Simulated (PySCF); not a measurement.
# Bk⁵³⁺, Bk⁵⁴⁺: ionisation energy in even-tempered 18s14p8d4f3g

Aim: the ionisation energy of berkelium from differences of total energies, at each level of theory, and how far each lands from the tabulated value where there is one.

Method: unrestricted determinants in a Gaussian basis, no spin-orbit coupling in the energies. Code: PySCF 2.14.0.

**1. Starting point**

* Element: berkelium (Z = 97)
* Basis: an even-tempered Gaussian basis (18 s from 7.4 bohr⁻², ratio 2.5; 14 p from 9.7 bohr⁻², ratio 2.5; 8 d from 9.7 bohr⁻², ratio 2.5; 4 f from 45 bohr⁻², ratio 2.7; 3 g from 68 bohr⁻², ratio 2.7)
* Hamiltonian: scalar relativity by spin-free X2C-1e
* State 1: Bk⁵³⁺: [Kr] 4d8, high-spin 3F determinant
* State 2: Bk⁵⁴⁺: [Kr] 4d7, high-spin 4F determinant
* Methods: UHF, LDA, PBE, PBE0, r2SCAN, MP2
* Core shells frozen in the correlated runs: outer shells: [Ar] 3d10 (for Bk⁵³⁺)

Outer shells as boxes (Hund's rule):

Bk53+ [Kr] 4d8
```
[Kr] core
4d [↑↓][↑↓][↑↓][↑ ][↑ ]
```

Bk54+ [Kr] 4d7
```
[Kr] core
4d [↑↓][↑↓][↑ ][↑ ][↑ ]
```

The runs were made by one driver on top of PySCF. The scripts below sum up each run's settings (the driver also hands on starting orbitals that pick excited configurations, and frozen orbitals as a list rather than a count), and the logs come from the driver's own runs. The driver starts from symmetry-adapted Hartree-Fock orbitals, holds the occupation by maximum overlap and uses a logarithmic radial grid for functionals, so a plain start would take other cycles.

The integrals over 155 functions and the set-up took 1.2 s of CPU time.

**2. Bk⁵³⁺, method by method**

**UHF**

The input, input.py:

```python
from pyscf import gto, scf, dft, mp, cc
mol = gto.M(atom="Bk 0 0 0", charge=53, spin=2, symmetry="D2h",
            basis=gto.etbs([(0, 18, 7.4, 2.5), (1, 14, 9.7, 2.5), (2, 8, 9.7, 2.5), (3, 4, 45, 2.7), (4, 3, 68, 2.7)]),
            nucmod="G")
mf = scf.UHF(mol).sfx2c1e()
mf.irrep_nelec = {'Ag': (8, 6), 'B1g': (2, 2), 'B2g': (2, 2), 'B3g': (2, 2), 'B1u': (3, 3), 'B2u': (3, 3), 'B3u': (3, 3)}
mf.kernel()
```

Standard output:

```text
damping factor = 0
level_shift factor = 0
DIIS = <class 'pyscf.scf.diis.CDIIS'>
diis_start_cycle = 1
diis_space = 10
diis_damp = 0
SCF conv_tol = 1e-09
SCF conv_tol_grad = None
number electrons alpha = 23  beta = 21
cycle= 1 E= -30051.1635915825  delta_E= -0.00731  |g|= 0.0464  |ddm|= 0.0213
cycle= 2 E= -30051.1636351273  delta_E= -4.35e-05  |g|= 0.00402  |ddm|= 0.00162
cycle= 3 E= -30051.1636354595  delta_E= -3.32e-07  |g|= 8.7e-05  |ddm|= 0.000154
cycle= 4 E= -30051.1636354596  delta_E= -1.09e-10  |g|= 1.14e-05  |ddm|= 2.76e-06
converged SCF energy = -30051.1636354596  <S^2> = 2.0002297  2S+1 = 3.0001531
```

CPU time 20 s on a shared host, the integrals not counted.

The occupied shells:

```
shell  electrons  mean orbital energy (eV)  spread (eV)  rms radius (bohr)
 1s α          1                 -135122.8            0             0.0140
 1s β          1                 -135122.7            0             0.0140
 2s α          1                  -28175.5            0             0.0570
 2s β          1                  -28169.3            0             0.0570
 2p α          3                  -23667.2            0             0.0545
 2p β          3                  -23660.3            0             0.0545
 3s α          1                   -9288.9            0              0.144
 3s β          1                   -9286.0            0              0.144
 3p α          3                   -8024.9            0              0.150
 3p β          3                   -8021.5            0              0.150
 3d α          5                   -6940.9        2.638              0.138
 3d β          5                   -6934.0        8.907              0.138
 4s α          1                   -4171.0            0              0.293
 4s β          1                   -4154.0            0              0.293
 4p α          3                   -3709.2            0              0.312
 4p β          3                   -3689.4            0              0.312
 4d α          5                   -3272.8        4.745              0.314
 4d β          3                   -3264.3            0              0.314
```

⟨S²⟩ = 2.000, ⟨L²⟩ = 12.00.

Spin-orbit constants on these orbitals (cm⁻¹; bare nucleus, screened nucleus, mean field): 4d 262800, 235700, 231000. To first order in LS coupling the lowest level has J = 4 and lies 43.0 eV below the centre of the term.

Spin-orbit coupling is strong in this species (close to jj coupling), so the high-spin LS determinant is a model state, not a physical level.

**LDA**

Changes to input.py:

```diff
@@ -4,3 +4,3 @@
             nucmod="G")
-mf = scf.UHF(mol).sfx2c1e()
+mf = dft.UKS(mol, xc="LDA,VWN").sfx2c1e()
 mf.irrep_nelec = {'Ag': (8, 6), 'B1g': (2, 2), 'B2g': (2, 2), 'B3g': (2, 2), 'B1u': (3, 3), 'B2u': (3, 3), 'B3u': (3, 3)}
```

Standard output:

```text
damping factor = 0
level_shift factor = 0
DIIS = <class 'pyscf.scf.diis.CDIIS'>
diis_start_cycle = 1
diis_space = 10
diis_damp = 0
SCF conv_tol = 1e-09
SCF conv_tol_grad = None
number electrons alpha = 23  beta = 21
XC functionals = LDA,VWN
    P. A. M. Dirac.,  Math. Proc. Cambridge Philos. Soc. 26, 376 (1930)
    F. Bloch.,  Z. Phys. 57, 545 (1929)
    S. H. Vosko, L. Wilk, and M. Nusair.,  Can. J. Phys. 58, 1200 (1980)
cycle= 1 E= -30038.4444110307  delta_E= -0.0506  |g|= 0.126  |ddm|= 0.0651
cycle= 2 E= -30038.444427794  delta_E= -1.68e-05  |g|= 0.0116  |ddm|= 0.00197
cycle= 3 E= -30038.4444281415  delta_E= -3.47e-07  |g|= 0.000931  |ddm|= 0.000258
cycle= 4 E= -30038.4444281461  delta_E= -4.58e-09  |g|= 3.32e-05  |ddm|= 3.74e-05
cycle= 5 E= -30038.4444281461  delta_E= 2.18e-11  |g|= 1.02e-07  |ddm|= 1.85e-06
converged SCF energy = -30038.4444281461  <S^2> = 2.0000111  2S+1 = 3.0000074
```

It used 2 s of CPU time after the integrals (shared host).

**PBE**

Changes to input.py:

```diff
@@ -4,3 +4,3 @@
             nucmod="G")
-mf = dft.UKS(mol, xc="LDA,VWN").sfx2c1e()
+mf = dft.UKS(mol, xc="PBE").sfx2c1e()
 mf.irrep_nelec = {'Ag': (8, 6), 'B1g': (2, 2), 'B2g': (2, 2), 'B3g': (2, 2), 'B1u': (3, 3), 'B2u': (3, 3), 'B3u': (3, 3)}
```

Standard output:

```text
damping factor = 0
level_shift factor = 0
DIIS = <class 'pyscf.scf.diis.CDIIS'>
diis_start_cycle = 1
diis_space = 10
diis_damp = 0
SCF conv_tol = 1e-09
SCF conv_tol_grad = None
number electrons alpha = 23  beta = 21
XC functionals = PBE
    J. P. Perdew, K. Burke, and M. Ernzerhof.,  Phys. Rev. Lett. 77, 3865 (1996)
    J. P. Perdew, K. Burke, and M. Ernzerhof.,  Phys. Rev. Lett. 78, 1396 (1997)
    J. P. Perdew, K. Burke, and M. Ernzerhof.,  Phys. Rev. Lett. 77, 3865 (1996)
    J. P. Perdew, K. Burke, and M. Ernzerhof.,  Phys. Rev. Lett. 78, 1396 (1997)
cycle= 1 E= -30057.6504366195  delta_E= -0.043  |g|= 0.0556  |ddm|= 0.0433
cycle= 2 E= -30057.6504459168  delta_E= -9.3e-06  |g|= 0.00531  |ddm|= 0.00297
cycle= 3 E= -30057.6504461304  delta_E= -2.14e-07  |g|= 0.000951  |ddm|= 0.000337
cycle= 4 E= -30057.6504461351  delta_E= -4.73e-09  |g|= 1.61e-05  |ddm|= 3.46e-05
cycle= 5 E= -30057.6504461351  delta_E= -2.91e-11  |g|= 2.62e-07  |ddm|= 1.26e-06
converged SCF energy = -30057.6504461351  <S^2> = 2.0000243  2S+1 = 3.0000162
```

It used 2.6 s of CPU time after the integrals (shared host).

**PBE0**

Changes to input.py:

```diff
@@ -4,3 +4,3 @@
             nucmod="G")
-mf = dft.UKS(mol, xc="PBE").sfx2c1e()
+mf = dft.UKS(mol, xc="PBE0").sfx2c1e()
 mf.irrep_nelec = {'Ag': (8, 6), 'B1g': (2, 2), 'B2g': (2, 2), 'B3g': (2, 2), 'B1u': (3, 3), 'B2u': (3, 3), 'B3u': (3, 3)}
```

Standard output:

```text
damping factor = 0
level_shift factor = 0
DIIS = <class 'pyscf.scf.diis.CDIIS'>
diis_start_cycle = 1
diis_space = 10
diis_damp = 0
SCF conv_tol = 1e-09
SCF conv_tol_grad = None
number electrons alpha = 23  beta = 21
XC functionals = PBE0
    C. Adamo and V. Barone.,  J. Chem. Phys. 110, 6158 (1999)
    M. Ernzerhof and G. E. Scuseria.,  J. Chem. Phys. 110, 5029 (1999)
cycle= 1 E= -30056.7007019718  delta_E= -0.025  |g|= 0.0398  |ddm|= 0.0324
cycle= 2 E= -30056.7007078745  delta_E= -5.9e-06  |g|= 0.00356  |ddm|= 0.0022
cycle= 3 E= -30056.7007079604  delta_E= -8.59e-08  |g|= 0.000596  |ddm|= 0.000194
cycle= 4 E= -30056.7007079621  delta_E= -1.7e-09  |g|= 7.97e-06  |ddm|= 2.06e-05
cycle= 5 E= -30056.7007079621  delta_E= -2.18e-11  |g|= 4.57e-07  |ddm|= 6.22e-07
converged SCF energy = -30056.7007079621  <S^2> = 2.0000558  2S+1 = 3.0000372
```

CPU time 4.9 s on a shared host, the integrals not counted.

**r2SCAN**

Changes to input.py:

```diff
@@ -4,3 +4,3 @@
             nucmod="G")
-mf = dft.UKS(mol, xc="PBE0").sfx2c1e()
+mf = dft.UKS(mol, xc="R2SCAN").sfx2c1e()
 mf.irrep_nelec = {'Ag': (8, 6), 'B1g': (2, 2), 'B2g': (2, 2), 'B3g': (2, 2), 'B1u': (3, 3), 'B2u': (3, 3), 'B3u': (3, 3)}
```

Standard output:

```text
damping factor = 0
level_shift factor = 0
DIIS = <class 'pyscf.scf.diis.CDIIS'>
diis_start_cycle = 1
diis_space = 10
diis_damp = 0
SCF conv_tol = 1e-09
SCF conv_tol_grad = None
number electrons alpha = 23  beta = 21
XC functionals = R2SCAN
    J. W. Furness, A. D. Kaplan, J. Ning, J. P. Perdew, and J. Sun.,  J. Phys. Chem. Lett. 11, 8208-8215 (2020)
    J. W. Furness, A. D. Kaplan, J. Ning, J. P. Perdew, and J. Sun.,  J. Phys. Chem. Lett. 11, 9248-9248 (2020)
    J. W. Furness, A. D. Kaplan, J. Ning, J. P. Perdew, and J. Sun.,  J. Phys. Chem. Lett. 11, 8208-8215 (2020)
    J. W. Furness, A. D. Kaplan, J. Ning, J. P. Perdew, and J. Sun.,  J. Phys. Chem. Lett. 11, 9248-9248 (2020)
cycle= 1 E= -30056.6859658919  delta_E= -0.0222  |g|= 0.0492  |ddm|= 0.0357
cycle= 2 E= -30056.6859682102  delta_E= -2.32e-06  |g|= 0.00148  |ddm|= 0.000817
cycle= 3 E= -30056.6859682173  delta_E= -7.09e-09  |g|= 0.000203  |ddm|= 3.67e-05
cycle= 4 E= -30056.6859682175  delta_E= -1.75e-10  |g|= 1.11e-05  |ddm|= 6.5e-06
converged SCF energy = -30056.6859682175  <S^2> = 2.0000732  2S+1 = 3.0000488
```

CPU time 4.8 s on a shared host, the integrals not counted.

**MP2 (outer shells)**

Changes to input.py:

```diff
@@ -4,4 +4,5 @@
             nucmod="G")
-mf = dft.UKS(mol, xc="R2SCAN").sfx2c1e()
+mf = scf.UHF(mol).sfx2c1e()
 mf.irrep_nelec = {'Ag': (8, 6), 'B1g': (2, 2), 'B2g': (2, 2), 'B3g': (2, 2), 'B1u': (3, 3), 'B2u': (3, 3), 'B3u': (3, 3)}
 mf.kernel()
+mp.UMP2(mf, frozen=14).kernel()
```

No log was kept for this step.

CPU time 2.5 s on a shared host, the integrals not counted.

With 16 electrons correlated, the MP2 correlation energy is -0.33539 hartree (-0.10404 same spin, -0.23135 opposite spin); the SCS form gives -0.31230. Largest pairs of shells: 4p-4d -0.1275, 4d-4d -0.1244, 4p-4p -0.0332, 4s-4d -0.0277, 4s-4p -0.0195.

Radial density 4πr²ρ of Bk⁵³⁺ at UHF, without picture-change correction:

| r (bohr) | density | spin density |
| --- | --- | --- |
| 0.000328 | 15.3 | 0.000 |
| 0.000552 | 27.3 | 0.000 |
| 0.000929 | 46.6 | 0.000 |
| 0.00156 | 75.4 | -0.001 |
| 0.00263 | 112 | -0.001 |
| 0.00442 | 146 | -0.001 |
| 0.00744 | 153 | 0.000 |
| 0.0125 | 129 | 0.008 |
| 0.0210 | 138 | 0.089 |
| 0.0354 | 192 | 0.686 |
| 0.0595 | 157 | 2.827 |
| 0.100 | 178 | 3.030 |
| 0.168 | 95.3 | 0.557 |
| 0.283 | 81.3 | 9.215 |
| 0.477 | 10.8 | 1.409 |
| 0.802 | 0.0317 | 0.005 |

**3. Bk⁵⁴⁺, method by method**

**UHF**

The input, input.py:

```python
from pyscf import gto, scf, dft, mp, cc
mol = gto.M(atom="Bk 0 0 0", charge=54, spin=3, symmetry="D2h",
            basis=gto.etbs([(0, 18, 7.4, 2.5), (1, 14, 9.7, 2.5), (2, 8, 9.7, 2.5), (3, 4, 45, 2.7), (4, 3, 68, 2.7)]),
            nucmod="G")
mf = scf.UHF(mol).sfx2c1e()
mf.irrep_nelec = {'Ag': (8, 7), 'B1g': (2, 2), 'B2g': (2, 1), 'B3g': (2, 1), 'B1u': (3, 3), 'B2u': (3, 3), 'B3u': (3, 3)}
mf.kernel()
```

Standard output:

```text
damping factor = 0
level_shift factor = 0
DIIS = <class 'pyscf.scf.diis.CDIIS'>
diis_start_cycle = 1
diis_space = 10
diis_damp = 0
SCF conv_tol = 1e-09
SCF conv_tol_grad = None
number electrons alpha = 23  beta = 20
cycle= 1 E= -29931.3278493175  delta_E= -0.0076  |g|= 0.0484  |ddm|= 0.0219
cycle= 2 E= -29931.3278969219  delta_E= -4.76e-05  |g|= 0.00428  |ddm|= 0.00171
cycle= 3 E= -29931.3278973017  delta_E= -3.8e-07  |g|= 8.65e-05  |ddm|= 0.000166
cycle= 4 E= -29931.3278973017  delta_E= 3.64e-12  |g|= 1.09e-05  |ddm|= 2.7e-06
converged SCF energy = -29931.3278973017  <S^2> = 3.7502549  2S+1 = 4.0001274
```

CPU time 19 s on a shared host, the integrals not counted.

The occupied shells:

```
shell  electrons  mean orbital energy (eV)  spread (eV)  rms radius (bohr)
 1s α          1                 -135232.3            0             0.0140
 1s β          1                 -135232.0            0             0.0140
 2s α          1                  -28284.8            0             0.0570
 2s β          1                  -28275.4            0             0.0570
 2p α          3                  -23776.6            0             0.0545
 2p β          3                  -23766.3            0             0.0545
 3s α          1                   -9386.8            0              0.144
 3s β          1                   -9382.4            0              0.144
 3p α          3                   -8122.4            0              0.150
 3p β          3                   -8117.3            0              0.150
 3d α          5                   -7040.3        2.663              0.137
 3d β          5                   -7029.9        8.974              0.137
 4s α          1                   -4253.8            0              0.292
 4s β          1                   -4228.1            0              0.292
 4p α          3                   -3789.7            0              0.311
 4p β          3                   -3759.9            0              0.311
 4d α          5                   -3353.4        4.777              0.312
 4d β          2                   -3340.7            0              0.312
```

⟨S²⟩ = 3.750, ⟨L²⟩ = 12.00.

Spin-orbit constants on these orbitals (cm⁻¹; bare nucleus, screened nucleus, mean field): 4d 266100, 238700, 234000. To first order in LS coupling the lowest level has J = 9/2 and lies 43.5 eV below the centre of the term.

Spin-orbit coupling is strong in this species (close to jj coupling), so the high-spin LS determinant is a model state, not a physical level.

**LDA**

Changes to input.py:

```diff
@@ -4,3 +4,3 @@
             nucmod="G")
-mf = scf.UHF(mol).sfx2c1e()
+mf = dft.UKS(mol, xc="LDA,VWN").sfx2c1e()
 mf.irrep_nelec = {'Ag': (8, 7), 'B1g': (2, 2), 'B2g': (2, 1), 'B3g': (2, 1), 'B1u': (3, 3), 'B2u': (3, 3), 'B3u': (3, 3)}
```

Standard output:

```text
damping factor = 0
level_shift factor = 0
DIIS = <class 'pyscf.scf.diis.CDIIS'>
diis_start_cycle = 1
diis_space = 10
diis_damp = 0
SCF conv_tol = 1e-09
SCF conv_tol_grad = None
number electrons alpha = 23  beta = 20
XC functionals = LDA,VWN
    P. A. M. Dirac.,  Math. Proc. Cambridge Philos. Soc. 26, 376 (1930)
    F. Bloch.,  Z. Phys. 57, 545 (1929)
    S. H. Vosko, L. Wilk, and M. Nusair.,  Can. J. Phys. 58, 1200 (1980)
cycle= 1 E= -29918.5364250973  delta_E= -0.0497  |g|= 0.125  |ddm|= 0.0625
cycle= 2 E= -29918.5364418495  delta_E= -1.68e-05  |g|= 0.0117  |ddm|= 0.00197
cycle= 3 E= -29918.5364422133  delta_E= -3.64e-07  |g|= 0.00092  |ddm|= 0.000267
cycle= 4 E= -29918.5364422175  delta_E= -4.24e-09  |g|= 2.8e-05  |ddm|= 3.58e-05
cycle= 5 E= -29918.5364422176  delta_E= -2.55e-11  |g|= 9.21e-08  |ddm|= 1.53e-06
converged SCF energy = -29918.5364422176  <S^2> = 3.7500133  2S+1 = 4.0000066
```

It used 1.9 s of CPU time after the integrals (shared host).

**PBE**

Changes to input.py:

```diff
@@ -4,3 +4,3 @@
             nucmod="G")
-mf = dft.UKS(mol, xc="LDA,VWN").sfx2c1e()
+mf = dft.UKS(mol, xc="PBE").sfx2c1e()
 mf.irrep_nelec = {'Ag': (8, 7), 'B1g': (2, 2), 'B2g': (2, 1), 'B3g': (2, 1), 'B1u': (3, 3), 'B2u': (3, 3), 'B3u': (3, 3)}
```

Standard output:

```text
damping factor = 0
level_shift factor = 0
DIIS = <class 'pyscf.scf.diis.CDIIS'>
diis_start_cycle = 1
diis_space = 10
diis_damp = 0
SCF conv_tol = 1e-09
SCF conv_tol_grad = None
number electrons alpha = 23  beta = 20
XC functionals = PBE
    J. P. Perdew, K. Burke, and M. Ernzerhof.,  Phys. Rev. Lett. 77, 3865 (1996)
    J. P. Perdew, K. Burke, and M. Ernzerhof.,  Phys. Rev. Lett. 78, 1396 (1997)
    J. P. Perdew, K. Burke, and M. Ernzerhof.,  Phys. Rev. Lett. 77, 3865 (1996)
    J. P. Perdew, K. Burke, and M. Ernzerhof.,  Phys. Rev. Lett. 78, 1396 (1997)
cycle= 1 E= -29937.7408687023  delta_E= -0.0427  |g|= 0.0544  |ddm|= 0.0421
cycle= 2 E= -29937.7408762207  delta_E= -7.52e-06  |g|= 0.00442  |ddm|= 0.00271
cycle= 3 E= -29937.7408763623  delta_E= -1.42e-07  |g|= 0.000795  |ddm|= 0.00028
cycle= 4 E= -29937.7408763654  delta_E= -3.13e-09  |g|= 1.23e-05  |ddm|= 2.85e-05
cycle= 5 E= -29937.7408763654  delta_E= -7.28e-12  |g|= 2.76e-07  |ddm|= 1e-06
converged SCF energy = -29937.7408763654  <S^2> = 3.750028  2S+1 = 4.000014
```

CPU time 2.6 s on a shared host, the integrals not counted.

**PBE0**

Changes to input.py:

```diff
@@ -4,3 +4,3 @@
             nucmod="G")
-mf = dft.UKS(mol, xc="PBE").sfx2c1e()
+mf = dft.UKS(mol, xc="PBE0").sfx2c1e()
 mf.irrep_nelec = {'Ag': (8, 7), 'B1g': (2, 2), 'B2g': (2, 1), 'B3g': (2, 1), 'B1u': (3, 3), 'B2u': (3, 3), 'B3u': (3, 3)}
```

Standard output:

```text
damping factor = 0
level_shift factor = 0
DIIS = <class 'pyscf.scf.diis.CDIIS'>
diis_start_cycle = 1
diis_space = 10
diis_damp = 0
SCF conv_tol = 1e-09
SCF conv_tol_grad = None
number electrons alpha = 23  beta = 20
XC functionals = PBE0
    C. Adamo and V. Barone.,  J. Chem. Phys. 110, 6158 (1999)
    M. Ernzerhof and G. E. Scuseria.,  J. Chem. Phys. 110, 5029 (1999)
cycle= 1 E= -29936.7877176599  delta_E= -0.0249  |g|= 0.0391  |ddm|= 0.0317
cycle= 2 E= -29936.7877227438  delta_E= -5.08e-06  |g|= 0.00296  |ddm|= 0.00199
cycle= 3 E= -29936.7877228001  delta_E= -5.63e-08  |g|= 0.000499  |ddm|= 0.000158
cycle= 4 E= -29936.7877228013  delta_E= -1.18e-09  |g|= 5.81e-06  |ddm|= 1.69e-05
cycle= 5 E= -29936.7877228013  delta_E= 3.27e-11  |g|= 4.17e-07  |ddm|= 4.6e-07
converged SCF energy = -29936.7877228013  <S^2> = 3.7500626  2S+1 = 4.0000313
```

CPU time 4.9 s on a shared host, the integrals not counted.

**r2SCAN**

Changes to input.py:

```diff
@@ -4,3 +4,3 @@
             nucmod="G")
-mf = dft.UKS(mol, xc="PBE0").sfx2c1e()
+mf = dft.UKS(mol, xc="R2SCAN").sfx2c1e()
 mf.irrep_nelec = {'Ag': (8, 7), 'B1g': (2, 2), 'B2g': (2, 1), 'B3g': (2, 1), 'B1u': (3, 3), 'B2u': (3, 3), 'B3u': (3, 3)}
```

Standard output:

```text
damping factor = 0
level_shift factor = 0
DIIS = <class 'pyscf.scf.diis.CDIIS'>
diis_start_cycle = 1
diis_space = 10
diis_damp = 0
SCF conv_tol = 1e-09
SCF conv_tol_grad = None
number electrons alpha = 23  beta = 20
XC functionals = R2SCAN
    J. W. Furness, A. D. Kaplan, J. Ning, J. P. Perdew, and J. Sun.,  J. Phys. Chem. Lett. 11, 8208-8215 (2020)
    J. W. Furness, A. D. Kaplan, J. Ning, J. P. Perdew, and J. Sun.,  J. Phys. Chem. Lett. 11, 9248-9248 (2020)
    J. W. Furness, A. D. Kaplan, J. Ning, J. P. Perdew, and J. Sun.,  J. Phys. Chem. Lett. 11, 8208-8215 (2020)
    J. W. Furness, A. D. Kaplan, J. Ning, J. P. Perdew, and J. Sun.,  J. Phys. Chem. Lett. 11, 9248-9248 (2020)
cycle= 1 E= -29936.7546112732  delta_E= -0.022  |g|= 0.0493  |ddm|= 0.0344
cycle= 2 E= -29936.754613565  delta_E= -2.29e-06  |g|= 0.00163  |ddm|= 0.000778
cycle= 3 E= -29936.7546135744  delta_E= -9.32e-09  |g|= 0.000235  |ddm|= 4.49e-05
cycle= 4 E= -29936.7546135746  delta_E= -2.11e-10  |g|= 9.6e-06  |ddm|= 7.4e-06
converged SCF energy = -29936.7546135746  <S^2> = 3.7500749  2S+1 = 4.0000375
```

CPU time 4.8 s on a shared host, the integrals not counted.

**MP2 (outer shells)**

Changes to input.py:

```diff
@@ -4,4 +4,5 @@
             nucmod="G")
-mf = dft.UKS(mol, xc="R2SCAN").sfx2c1e()
+mf = scf.UHF(mol).sfx2c1e()
 mf.irrep_nelec = {'Ag': (8, 7), 'B1g': (2, 2), 'B2g': (2, 1), 'B3g': (2, 1), 'B1u': (3, 3), 'B2u': (3, 3), 'B3u': (3, 3)}
 mf.kernel()
+mp.UMP2(mf, frozen=14).kernel()
```

The driver printed no log here.

It used 2.5 s of CPU time after the integrals (shared host).

With 15 electrons correlated, the MP2 correlation energy is -0.31982 hartree (-0.10044 same spin, -0.21939 opposite spin); the SCS form gives -0.29674. Largest pairs of shells: 4p-4d -0.1362, 4d-4d -0.0930, 4p-4p -0.0406, 4s-4d -0.0250, 4s-4p -0.0217.

Radial density 4πr²ρ of Bk⁵⁴⁺ at UHF, without picture-change correction:

```
r (bohr)  density  spin density
0.000328     15.3         0.000
0.000552     27.3         0.000
0.000929     46.6        -0.001
 0.00156     75.5        -0.001
 0.00263      113        -0.002
 0.00442      146        -0.002
 0.00744      153        -0.001
  0.0125      129         0.012
  0.0210      138         0.135
  0.0354      192         1.044
  0.0595      156         4.294
   0.100      177         4.575
   0.168     95.0         0.877
   0.283     77.1        13.907
   0.477     9.76         2.039
   0.802   0.0274         0.007
```

**4. Orbital energies side by side**

Highest occupied Hartree-Fock shell of each state: Bk⁵³⁺ 4d β at -3264.3 eV; Bk⁵⁴⁺ 4d β at -3340.7 eV.

**5. Differences of total energies**

Ionisation energy: Bk⁵³⁺ [Kr] 4d8 (3F) → Bk⁵⁴⁺ [Kr] 4d7 (4F).

```
                method  value (eV)  less the reference (eV)  CPU time, both states (s)
                   UHF      3260.9                    +28.9                         39
                   LDA      3262.9                    +30.9                        3.9
                   PBE      3262.9                    +30.9                        5.2
                  PBE0      3263.0                    +31.0                        9.9
                r2SCAN      3263.5                    +31.5                        9.5
    MP2 (outer shells)      3261.3                    +29.3                         44
SCS-MP2 (outer shells)      3261.3                    +29.3                         44
```

Reference: 3232 ± 5 eV (theoretical estimate listed by NIST; NIST Atomic Spectra Database, ionization energies). Spin-orbit coupling is strong in these open shells (close to jj coupling). The scalar numbers leave it out, so it can dominate the gap to the real levels. For this ion Breit and QED terms and the two-electron picture change, all absent here, are large against electron correlation.

Times are CPU seconds on a shared host without the integrals; correlated rows include their Hartree-Fock run, whose time holds the symmetry-adapted start and any spin-orbit constants, while functionals begin from orbitals already made.

**6. Results**

| quantity | value |
| --- | --- |
| ionisation energy, Bk⁵³⁺ | UHF 3260.9, MP2 (outer shells) 3261.3 eV; reference 3232 ± 5 |

The methods span 2.602 eV, from UHF (3260.9) to r2SCAN (3263.5). The reference is uncertain or not like for like (spin-orbit coupling or other relativistic terms), so no ranking of close methods is drawn. The basis is finite, and no extrapolation was made.
